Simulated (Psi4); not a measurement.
**CH3ClFIn (SMILES [CH3][In]([F])[Cl]) at HF/STO-3G**

What is the energy change on altering one bond length of CH3ClFIn at HF/STO-3G? 

The results are computed with Psi4 1.11.

6 further runs of the same task are left out: 5 that didn't finish, 1 set aside as unsound or not needed. Runs told in other sessions of the task aren't counted.

### Step 1. The system as given

CH3ClFIn: 7 atoms, total charge 0, spin state singlet. SMILES: `[CH3][In]([F])[Cl]`. Geometry: relaxed at PBE0-D4/def2-TZVP.

Bond lengths: C1–In2 2.122 Å, In2–F3 1.947 Å, In2–Cl4 2.316 Å, C1–H5 1.089 Å, C1–H6 1.090 Å, C1–H7 1.088 Å. Angles: C1–In2–F3 121.8°, C1–In2–Cl4 129.4°, F3–In2–Cl4 108.8°, In2–C1–H5 109.1°, In2–C1–H6 108.9°, In2–C1–H7 109.1°, H5–C1–H6 109.2°, H5–C1–H7 110.4°, H6–C1–H7 110.2°.

### Step 2. The energy at HF/STO-3G

input.json

```json
{
 "schema_name": "qcschema_input",
 "schema_version": 1,
 "molecule": {
  "schema_name": "qcschema_molecule",
  "schema_version": 2,
  "symbols": ["C", "In", "F", "Cl", "H", "H", "H"],
  "geometry": [-0.73850497, 1.79788543, 0.80747997, 0.73888291, -1.59889727, -0.72622175, 4.35770844, -2.12688675, -1.13478054, -1.37647651, -5.15649568, -2.14578401, -2.1030762, 2.59459397, -0.51173783, -1.68431289, 1.37137425, 2.5860902, 0.80559025, 3.118804, 1.12476499],
  "molecular_charge": 0,
  "molecular_multiplicity": 1,
  "fix_symmetry": "c1"
 },
 "driver": "energy",
 "model": {
  "method": "scf",
  "basis": "STO-3G"
 },
 "keywords": {
  "puream": true,
  "e_convergence": 1e-09,
  "d_convergence": 1e-08,
  "scf_type": "pk",
  "scf_properties": ["LOWDIN_CHARGES", "QUADRUPOLE", "MULLIKEN_CHARGES"]
 }
}
```

On the command line:

```bash
$ psi4 --qcschema input.json -n 1 --memory 2200MB
```

stdout:

```text
[...]
  Running in c1 symmetry.
[...]
  Nuclear repulsion =  476.680817262928429
[...]
  Multiplicity = 1
[...]
  Nalpha       = 42
  Nbeta        = 42
[...]
    Number of basis functions: 49
[...]
   @RHF iter   1: -6274.57334654647002   -4.16237e+00   9.63672e-03 ADIIS/DIIS
[...]
   @RHF iter  11: -6274.75596453063190    9.09495e-13   5.94904e-09 DIIS
[...]
    Orbital Energies [Eh]
    ---------------------
    Doubly Occupied:
       1A   -986.925975     2A   -146.061816     3A   -138.073888
       4A   -138.072416     5A   -138.072012     6A   -103.574635
       7A    -27.750017     8A    -25.763620     9A    -24.769958
      10A    -24.765441    11A    -24.764360    12A    -16.635727
      13A    -16.635581    14A    -16.634476    15A    -16.630165
      16A    -16.629814    17A    -10.994343    18A    -10.271836
      19A     -7.714624    20A     -7.711004    21A     -7.710667
      22A     -4.293681    23A     -3.114435    24A     -3.105927
      25A     -3.101283    26A     -1.353716    27A     -0.949457
      28A     -0.891243    29A     -0.610319    30A     -0.608218
      31A     -0.607762    32A     -0.606553    33A     -0.603149
      34A     -0.522782    35A     -0.521231    36A     -0.442226
[...]
  @RHF Final Energy: -6274.75596453063190
   => Energetics <=
    Nuclear Repulsion Energy =            476.6808172629284286
    One-Electron Energy =               -9643.5261924169062695
    Two-Electron Energy =                2892.0894106233463390
    Total Energy =                      -6274.7559645306318998
[...]
 Multipole Moments:
 ------------------------------------------------------------------------------------
     Multipole            Electronic (a.u.)      Nuclear  (a.u.)        Total (a.u.)
 ------------------------------------------------------------------------------------
 L = 1.  Multiply by 2.5417464519 to convert [e a0] to [Debye]
 Dipole X            :          4.6106276           -4.5788439            0.0317837
 Dipole Y            :         -3.1781209            4.3504033            1.1722825
 Dipole Z            :         -1.6066648            2.1083431            0.5016782
 Magnitude           :                                                    1.2755146
 L = 2.  Multiply by 1.3450342976 to convert [e a0^2] to [Debye ang]
 Quadrupole XX       :       -255.8001868          217.6055780          -38.1946087
 Quadrupole XY       :        -56.7149733           54.7403141           -1.9746592
[...]
  Mulliken Charges: (a.u.)
   Center  Symbol    Alpha    Beta     Spin     Total
       1     C     3.18134  3.18134  0.00000 -0.36268
       2    IN    23.97917 23.97917  0.00000  1.04166
       3     F     4.66827  4.66827  0.00000 -0.33653
       4    CL     8.74414  8.74414  0.00000 -0.48829
       5     H     0.47591  0.47591  0.00000  0.04817
       6     H     0.47613  0.47613  0.00000  0.04775
       7     H     0.47504  0.47504  0.00000  0.04992
   Total alpha = 42.00000, Total beta = 42.00000, Total charge =  0.00000
  Lowdin Charges: (a.u.)
[...]
```

The result, in JSON:

```text
{
 "driver": "energy",
 "model": {
  "method": "scf",
  "basis": "STO-3G"
 },
 "success": true,
 "return_result": -6274.755964530632,
 "properties": {
  "calcinfo_nbasis": 49,
  "calcinfo_nmo": 49,
  "calcinfo_nalpha": 42,
  "calcinfo_nbeta": 42,
  "calcinfo_natom": 7,
  "nuclear_repulsion_energy": 476.68081726292843,
  "return_energy": -6274.755964530632,
  "scf_one_electron_energy": -9643.526192416906,
  "scf_two_electron_energy": 2892.0894106233463,
  "scf_dipole_moment": [0.03178366009097644, 1.172282472482375, 0.5016782422940449],
  "scf_total_energy": -6274.755964530632,
  "scf_iterations": 11
 }
}
```

It took 2.2 s on 1 thread of AMD EPYC 7R32 (Zen 2), shared host; peak memory 0.19 GiB.

### Step 3. The distorted shape: energy and forces at HF/STO-3G

job.in

```
memory 2200 mb

molecule {
  0 1
  C      0.504720     2.457480     1.028260
  In     1.286520     0.659980     0.216660
  F      3.201520     0.380580     0.000460
  Cl    -0.728400    -2.728700    -1.135500
  H     -0.217380     2.879080     0.330160
  H      0.004220     2.231780     1.969460
  H      1.321820     3.156480     1.196160
  units angstrom
  symmetry c1
  no_reorient
  no_com
}

set {
  basis STO-3G
  puream true
  e_convergence 1e-09
  d_convergence 1e-08
  scf_type pk
}

result, w = gradient('scf', return_wfn=True)
oeprop(w, 'QUADRUPOLE', 'DIPOLE', 'MULLIKEN_CHARGES')
print_variables()
```

On the command line:

```bash
$ psi4 -i job.in -o job.out -n 1
```

job.out, shortened:

```text
[...]
  Running in c1 symmetry.
[...]
  Nuclear repulsion =  378.771565044497436
[...]
  Multiplicity = 1
[...]
  Nalpha       = 42
  Nbeta        = 42
[...]
    Number of basis functions: 49
[...]
   @RHF iter   1: -6274.31200940184135   -4.36872e+00   1.02172e-02 DIIS/ADIIS
[...]
   @RHF iter  14: -6274.53400112180498   -7.45786e-11   5.42668e-09 DIIS
[...]
  @RHF Final Energy: -6274.53400112180498
   => Energetics <=
    Nuclear Repulsion Energy =            378.7715650444974358
    One-Electron Energy =               -9446.4652841843799251
    Two-Electron Energy =                2793.1597180180783653
    Total Energy =                      -6274.5340011218049767
[...]
  -Total Gradient:
     Atom            X                  Y                   Z
    ------   -----------------  -----------------  -----------------
       1        0.005756230179     0.027249207665     0.010838124831
       2       -0.035483685538     0.011734524947     0.006805491807
       3        0.047407687157     0.000816006801    -0.002036540072
       4       -0.017264228248    -0.030205026098    -0.012087028351
       5       -0.003864737427    -0.003669301119    -0.009062711434
       6       -0.002033562447    -0.008416062385     0.005064656505
       7        0.005482296257     0.002490650058     0.000478006310
[...]
 Multipole Moments:
 ------------------------------------------------------------------------------------
     Multipole            Electronic (a.u.)      Nuclear  (a.u.)        Total (a.u.)
 ------------------------------------------------------------------------------------
 L = 1.  Multiply by 2.5417464519 to convert [e a0] to [Debye]
 Dipole X            :       -156.2648389          157.9949747            1.7301357
 Dipole Y            :        -19.3599981           23.4109855            4.0509873
 Dipole Z            :         -0.2051630            1.8563158            1.6511528
 Magnitude           :                                                    4.7042719
 L = 2.  Multiply by 1.3450342976 to convert [e a0^2] to [Debye ang]
 Quadrupole XX       :       -699.7567897          663.1170625          -36.6397273
 Quadrupole XY       :       -351.4802202          347.6701249           -3.8100953
[...]
  Mulliken Charges: (a.u.)
   Center  Symbol    Alpha    Beta     Spin     Total
[...]
```

It took 3.6 s on 1 thread of AMD EPYC 7R32 (Zen 2), shared host; peak memory 0.19 GiB.

### Step 4. Summary of results

At HF/STO-3G:

```
                                                           quantity           value
                                          first shape: total energy  -6274.75596 Eh
                                         first shape: dipole moment          3.24 D
                                           first shape: HOMO energy        -8.70 eV
                                           first shape: LUMO energy         5.54 eV
                                         first shape: HOMO–LUMO gap        14.24 eV
                                      distorted shape: total energy  -6274.53400 Eh
                                     distorted shape: dipole moment         11.96 D
                                       distorted shape: HOMO energy        -4.32 eV
                                       distorted shape: LUMO energy         0.88 eV
                                     distorted shape: HOMO–LUMO gap         5.20 eV
                          distorted shape: largest force on an atom      2.440 eV/Å
energy change with the In2–Cl4 bond stretched from 2.316 to 4.168 Å        6.040 eV
```

What this shows: With the In2–Cl4 bond stretched from 2.316 to 4.168 Å the energy rises by 6.04 eV (583 kJ/mol). The first shape isn't relaxed at this level, so the change isn't measured from a minimum. A restricted reference can't describe the breaking bond well at this length. The minimal basis adds a large error of its own. Relativity is left out (first shape) although the molecule holds a heavy atom. Relativity is left out (distorted shape) although the molecule holds a heavy atom.
